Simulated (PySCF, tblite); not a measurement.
# C2H5BBr2Si: geometry, infrared bands and NMR shifts

What infrared bands and NMR shifts should C2H5BBr2Si (`C=CB[SiH](Br)Br`) show?

Computed with tblite 0.8.0 and PySCF 2.14.0, with density-fitted response routines of our own, on a single molecule in the gas phase. Atoms are numbered from 0 throughout.

## Step 1: The starting structure

11 atoms, charge 0, multiplicity 1; geometry from: force field or distance geometry start.

Bonds of the start (Å): C0–C1 1.35, C1–B2 1.55, B2–Si3 1.96, Si3–Br4 2.25, Si3–Br5 2.29, C0–H6 1.09, C0–H7 1.07, C1–H8 1.11, B2–H9 1.17, Si3–H10 1.46.

## Step 2: Relaxing the molecule with GFN2-xTB

The job: settings as JSON, then the geometry in Å.

```
{"job": {"kind": "relax", "xc": "GFN2-xTB", "basis": "xTB"}, "charge": 0, "multiplicity": 1}
C      2.186600    -0.515500    -0.398800
C      0.892100    -0.320200    -0.082600
B     -0.213900    -0.237600    -1.163600
Si    -1.883500     0.588600    -0.562900
Br    -1.452100     2.277400     0.856700
Br    -2.978600    -1.075800     0.556100
H      2.453600    -0.602200    -1.452900
H      2.934800    -0.567300     0.367400
H      0.627800    -0.234600     0.994800
H      0.088900    -0.310700    -2.288300
H     -2.650200     1.000600    -1.732100
```

Launch:

```
$ OMP_NUM_THREADS=1 python probes_run.py task.json out
```

The driver reads the jobs from task.json and runs them one after another.

Log:

```text
step      E/eV     max force
  0    -489.36402    1.176
  1    -489.42578    0.821
  2    -489.49872    0.725
  3    -489.52819    0.739
  4    -489.56519    0.427
  5    -489.58998    0.515
  6    -489.61855    0.456
  7    -489.63327    0.391
  8    -489.64647    0.334
  9    -489.65599    0.263
 10    -489.66207    0.218
 11    -489.66518    0.130
 12    -489.66672    0.107
 13    -489.66803    0.101
 14    -489.66920    0.082
 15    -489.66993    0.068
 16    -489.67041    0.058
 17    -489.67082    0.065
 18    -489.67118    0.059
 19    -489.67146    0.045
 20    -489.67170    0.060
 21    -489.67197    0.063
 22    -489.67229    0.052
 23    -489.67258    0.049
 24    -489.67276    0.032
 25    -489.67287    0.027
 26    -489.67295    0.028
 27    -489.67305    0.035
 28    -489.67315    0.031
 29    -489.67324    0.022
 30    -489.67331    0.023
 31    -489.67337    0.021
 32    -489.67345    0.029
 33    -489.67355    0.034
 34    -489.67370    0.035
 35    -489.67384    0.034
 36    -489.67397    0.029
 37    -489.67405    0.024
 38    -489.67411    0.019
 39    -489.67416    0.020
 40    -489.67421    0.027
 41    -489.67428    0.027
 42    -489.67437    0.028
 43    -489.67448    0.027
 44    -489.67460    0.036
 45    -489.67472    0.035
 46    -489.67484    0.032
 47    -489.67493    0.025
 48    -489.67502    0.027
 49    -489.67511    0.032
 50    -489.67523    0.034
 51    -489.67535    0.035
 52    -489.67547    0.033
 53    -489.67558    0.030
 54    -489.67568    0.029
 55    -489.67579    0.028
 56    -489.67586    0.025
 57    -489.67593    0.026
 58    -489.67602    0.036
 59    -489.67619    0.062
 60    -489.67651    0.087
 61    -489.67697    0.091
 62    -489.67740    0.060
 63    -489.67764    0.031
 64    -489.67772    0.024
 65    -489.67776    0.041
 66    -489.67782    0.021
 67    -489.67788    0.018
 68    -489.67792    0.024
 69    -489.67797    0.022
 70    -489.67801    0.015
 71    -489.67804    0.016
 72    -489.67807    0.015
 73    -489.67811    0.020
 74    -489.67817    0.031
 75    -489.67825    0.031
 76    -489.67832    0.023
 77    -489.67838    0.021
 78    -489.67841    0.022
 79    -489.67845    0.020
 80    -489.67849    0.023
 81    -489.67853    0.013
 82    -489.67855    0.011
 83    -489.67857    0.014
 84    -489.67860    0.022
 85    -489.67866    0.030
 86    -489.67873    0.029
 87    -489.67879    0.018
 88    -489.67882    0.013
 89    -489.67884    0.013
 90    -489.67885    0.013
 91    -489.67887    0.010
 92    -489.67890    0.019
 93    -489.67892    0.007
```

Step by step: (not every step is listed)

| step | energy from step 0 (eV) | largest force (eV/Å) |
| --- | --- | --- |
| 0 | 0.0000 | 1.1756 |
| 1 | -0.0618 | 0.8214 |
| 2 | -0.1347 | 0.7250 |
| 3 | -0.1642 | 0.7388 |
| 4 | -0.2012 | 0.4271 |
| 5 | -0.2260 | 0.5153 |
| 6 | -0.2545 | 0.4563 |
| 7 | -0.2692 | 0.3907 |
| 8 | -0.2825 | 0.3338 |
| 16 | -0.3064 | 0.0584 |
| 24 | -0.3087 | 0.0321 |
| 32 | -0.3094 | 0.0292 |
| 40 | -0.3102 | 0.0271 |
| 48 | -0.3110 | 0.0273 |
| 56 | -0.3118 | 0.0245 |
| 64 | -0.3137 | 0.0244 |
| 72 | -0.3141 | 0.0153 |
| 80 | -0.3145 | 0.0231 |
| 88 | -0.3148 | 0.0130 |
| 89 | -0.3148 | 0.0135 |
| 90 | -0.3148 | 0.0127 |
| 91 | -0.3149 | 0.0098 |
| 92 | -0.3149 | 0.0189 |
| 93 | -0.3149 | 0.0073 |

Close pairs (by a distance rule), those that changed most:

| bond | before (Å) | after (Å) | change (Å) |
| --- | --- | --- | --- |
| C1–H8 | 1.113 | 1.087 | -0.026 |
| Si3–Br5 | 2.285 | 2.261 | -0.024 |
| C0–H6 | 1.091 | 1.079 | -0.012 |
| C1–B2 | 1.549 | 1.537 | -0.011 |
| B2–Si3 | 1.957 | 1.946 | -0.011 |
| Si3–Br4 | 2.248 | 2.257 | +0.009 |
| C0–C1 | 1.347 | 1.338 | -0.008 |
| C0–H7 | 1.072 | 1.079 | +0.007 |

The next job starts from the end point, and lists it.

## Step 3: Infrared spectrum with GFN2-xTB

The job: settings as JSON, then the geometry in Å.

```
{"job": {"kind": "ir", "xc": "GFN2-xTB", "basis": "xTB"}, "charge": 0, "multiplicity": 1}
C      2.214196    -0.658942    -0.383670
C      0.996107    -0.178860    -0.106052
B     -0.098153     0.004842    -1.170014
Si    -1.885011     0.568316    -0.642391
Br    -1.799687     2.258671     0.850913
Br    -2.904087    -1.124143     0.456583
H      2.492559    -0.935913    -1.388381
H      2.971366    -0.798288     0.372734
H      0.802654     0.072856     0.933216
H      0.158036    -0.226457    -2.290186
H     -2.942556     1.020587    -1.538952
```

Log:

```text
mode    cm-1     km/mol
  1     -23.2      0.05
  2      31.3      0.38
  3      69.2     11.22
  4      93.9      6.37
  5     100.9      3.97
  6     244.1     10.56
  7     333.8     27.48
  8     380.3     28.96
  9     386.6      6.14
 10     451.1      1.60
 11     629.3    142.90
 12     648.3    108.67
 13     697.4    240.17
 14     734.3    120.13
 15     919.5      9.71
 16     942.8      5.33
 17    1029.1      8.09
 18    1075.6     18.37
 19    1107.6     22.58
 20    1320.5      6.51
 21    1404.2     18.01
 22    1620.3     97.71
 23    2301.7    241.77
 24    2639.0     76.32
 25    3017.8     39.36
 26    3082.9     16.08
 27    3109.6     23.78
```

The strongest bands and the atoms that carry them (share of the mass-weighted mode):

| cm⁻¹ | km/mol | atoms |
| --- | --- | --- |
| 629 | 142.9 | H10 37 %, H9 27 %, B2 25 % |
| 648 | 108.7 | H10 65 %, B2 16 %, H9 12 % |
| 697 | 240.2 | H10 77 % |
| 734 | 120.1 | B2 40 %, Si3 24 %, H9 14 %, H10 14 % |
| 1620 | 97.7 | C1 46 %, C0 43 % |
| 2302 | 241.8 | H10 97 % |
| 2639 | 76.3 | H9 92 % |
| 3018 | 39.4 | H8 92 % |

## Step 4: NMR shieldings: PBE0/pcSseg-1

Settings changed since step 3:

```diff
@@ -1,2 +1,2 @@
-{"job": {"kind": "ir", "xc": "GFN2-xTB", "basis": "xTB"}, "charge": 0, "multiplicity": 1}
+{"job": {"kind": "nmr", "xc": "PBE0", "basis": "pcSseg-1"}, "charge": 0, "multiplicity": 1}
 C      2.214196    -0.658942    -0.383670
```

Method: GIAO PBE0/pcSseg-1 NMR shielding, non-relativistic, gas phase.

Log:

```text
coarse grid: 48976 points
cycle   1  E = -5540.4537691713  dE = -1.938e+00  |g| = 9.930e-01  |ddm| = 3.298e+00
cycle   2  E = -5540.4559330213  dE = -2.164e-03  |g| = 5.401e-01  |ddm| = 7.964e-01
cycle   3  E = -5540.4904887977  dE = -3.456e-02  |g| = 2.013e-01  |ddm| = 6.055e-01
cycle   4  E = -5540.5011467751  dE = -1.066e-02  |g| = 5.391e-02  |ddm| = 2.192e-01
cycle   5  E = -5540.5015938335  dE = -4.471e-04  |g| = 1.536e-02  |ddm| = 4.482e-02
cycle   6  E = -5540.5016598437  dE = -6.601e-05  |g| = 3.434e-03  |ddm| = 1.539e-02
cycle   7  E = -5540.5016625760  dE = -2.732e-06  |g| = 8.550e-04  |ddm| = 5.101e-03
final grid: 98560 points
cycle   8  E = -5540.5016093075  dE =  2.598e-08  |g| = 1.109e-03  |ddm| = 3.069e-03
cycle   9  E = -5540.5016090964  dE =  2.112e-07  |g| = 1.490e-03  |ddm| = 3.102e-03
cycle  10  E = -5540.5016095674  dE = -4.710e-07  |g| = 1.937e-04  |ddm| = 1.741e-03
cycle  11  E = -5540.5016095776  dE = -1.021e-08  |g| = 2.819e-05  |ddm| = 1.768e-04
cycle  12  E = -5540.5016095778  dE = -2.046e-10  |g| = 7.087e-06  |ddm| = 3.102e-05
converged SCF energy = -5540.5016095778

GIAO shielding tensors (ppm)
atom      isotropic    diamagn.    paramagn.     s11        s22        s33       span
  0 C       18.835     253.500    -234.666    -98.987      1.944    153.547    252.534
  1 C       33.400     258.162    -224.762    -95.056      7.417    187.838    282.894
  2 B       24.178     196.542    -172.364    -37.313    -16.190    126.037    163.350
  3 Si     323.314     874.619    -551.304    271.265    311.493    387.186    115.921
  4 Br    2550.936    3125.338    -574.402   2255.512   2635.687   2761.609    506.097
  5 Br    2556.143    3124.544    -568.401   2230.265   2652.815   2785.348    555.083
  6 H       24.662      29.806      -5.144     20.699     24.720     28.567      7.869
  7 H       24.228      29.441      -5.213     20.589     24.110     27.985      7.396
  8 H       23.753      33.336      -9.584     17.358     23.142     30.758     13.401
  9 H       23.966      30.086      -6.120     17.998     26.735     27.164      9.166
 10 H       24.876      25.335      -0.459     19.533     23.625     31.471     11.938
```

Run time: 61 s. Hardware: 1 thread of Arm Neoverse N1, shared host; peak memory 0.98 GiB.

The references, computed at this level on geometries of the same kind, shield at (ppm): 1H TMS 31.72, 13C TMS 186.9, 29Si TMS 349.2, 11B BF3·OEt2 100.1, 79Br HBr 2622. Their shielding less the atom's gives the shift. The references are single molecules in the gas phase. Atoms listed in one row are averaged.

| atoms | environment | σ (ppm) | δ (ppm) | δ scaled to CDCl3 |
| --- | --- | --- | --- | --- |
| C0 | terminal =CH2 carbon | 18.8 | 168.1 | 162.1 |
| C1 | alkene CH | 33.4 | 153.5 | 147.9 |
| H8 | hydrogen on an alkene CH | 23.75 | 7.96 | 7.61 |
| H9 | hydrogen on a boron bonded to C, Si | 23.97 | 7.75 | – |
| H7 | hydrogen on a terminal =CH2 carbon | 24.23 | 7.49 | 7.17 |
| H6 | hydrogen on a terminal =CH2 carbon | 24.66 | 7.05 | 6.76 |
| H10 | hydrogen on a silicon bonded to B, 2 Br | 24.88 | 6.84 | – |
| B2 | boron bonded to C, Si, H | 24.2 | 75.9 | – |
| Si3 | silicon bonded to B, 2 Br, H | 323.3 | 25.8 | – |
| Br4, Br5 | bromine bonded to Si | 2554 | 69 | – |

The scaled column applies a straight-line fit of computed shieldings to shifts measured in CDCl3, with any fitted terms for Cl, Br or S neighbours (root-mean-square error 0.16 ppm for H, 1.9 ppm for C).

Charges from the same density, by scheme (e):

| atoms | Mulliken | IAO | Hirshfeld | ESP fit |
| --- | --- | --- | --- | --- |
| C0 | -0.09 | -0.19 | -0.02 | -0.11 |
| C1 | -0.40 | -0.25 | -0.11 | -0.50 |
| B2 | 0.00 | -0.15 | 0.07 | 0.55 |
| Si3 | 0.78 | 0.69 | 0.27 | -0.17 |
| Br4, Br5 | -0.36 | -0.26 | -0.12 | -0.10 |

Mayer bond orders: C0–C1 1.88, C1–B2 1.07, B2–Si3 0.92, Si3–Br4 0.93, Si3–Br5 0.94.

## Step 5: Results

| quantity | value |
| --- | --- |
| strongest single infrared mode (GFN2-xTB) | 2302 cm⁻¹, 242 km/mol |
| zero-point energy (GFN2-xTB) | 40.6 kcal/mol |
| 13C shifts against TMS (PBE0/pcSseg-1) | 168.1, 153.5 ppm |
| 1H shifts against TMS (PBE0/pcSseg-1) | 7.96, 7.75, 7.49, 7.05, 6.84 ppm |
| 11B shifts against BF3·OEt2 (PBE0/pcSseg-1) | 75.9 ppm |
| 29Si shifts against TMS (PBE0/pcSseg-1) | 25.8 ppm |
| 79Br shifts against HBr (PBE0/pcSseg-1, means over atoms taken as alike) | 69 ppm |

What this shows: The optimisation took 93 steps and gained 0.315 eV; among the close pairs (by a distance rule), C1–H8 changed most, from 1.113 to 1.087 Å. The lowest mode is imaginary (23i cm⁻¹), so the xTB geometry is not a minimum. The strongest single mode, at 2302 cm⁻¹, moves mainly H10. GFN2-xTB is a fitted tight-binding method: band positions and strengths are rough. Its intensities can rank the bands wrongly. H8 (hydrogen on an alkene CH) lies farthest downfield among hydrogen, at 7.96 ppm; attached to an sp2 carbon and in the plane of the double bond. At PBE0/pcSseg-1: The largest span, 531 ppm, is at Br4, Br5, where the paramagnetic term is -571 ppm. Spin-orbit coupling is left out, which matters for shieldings and couplings at and beside the heavy atoms.
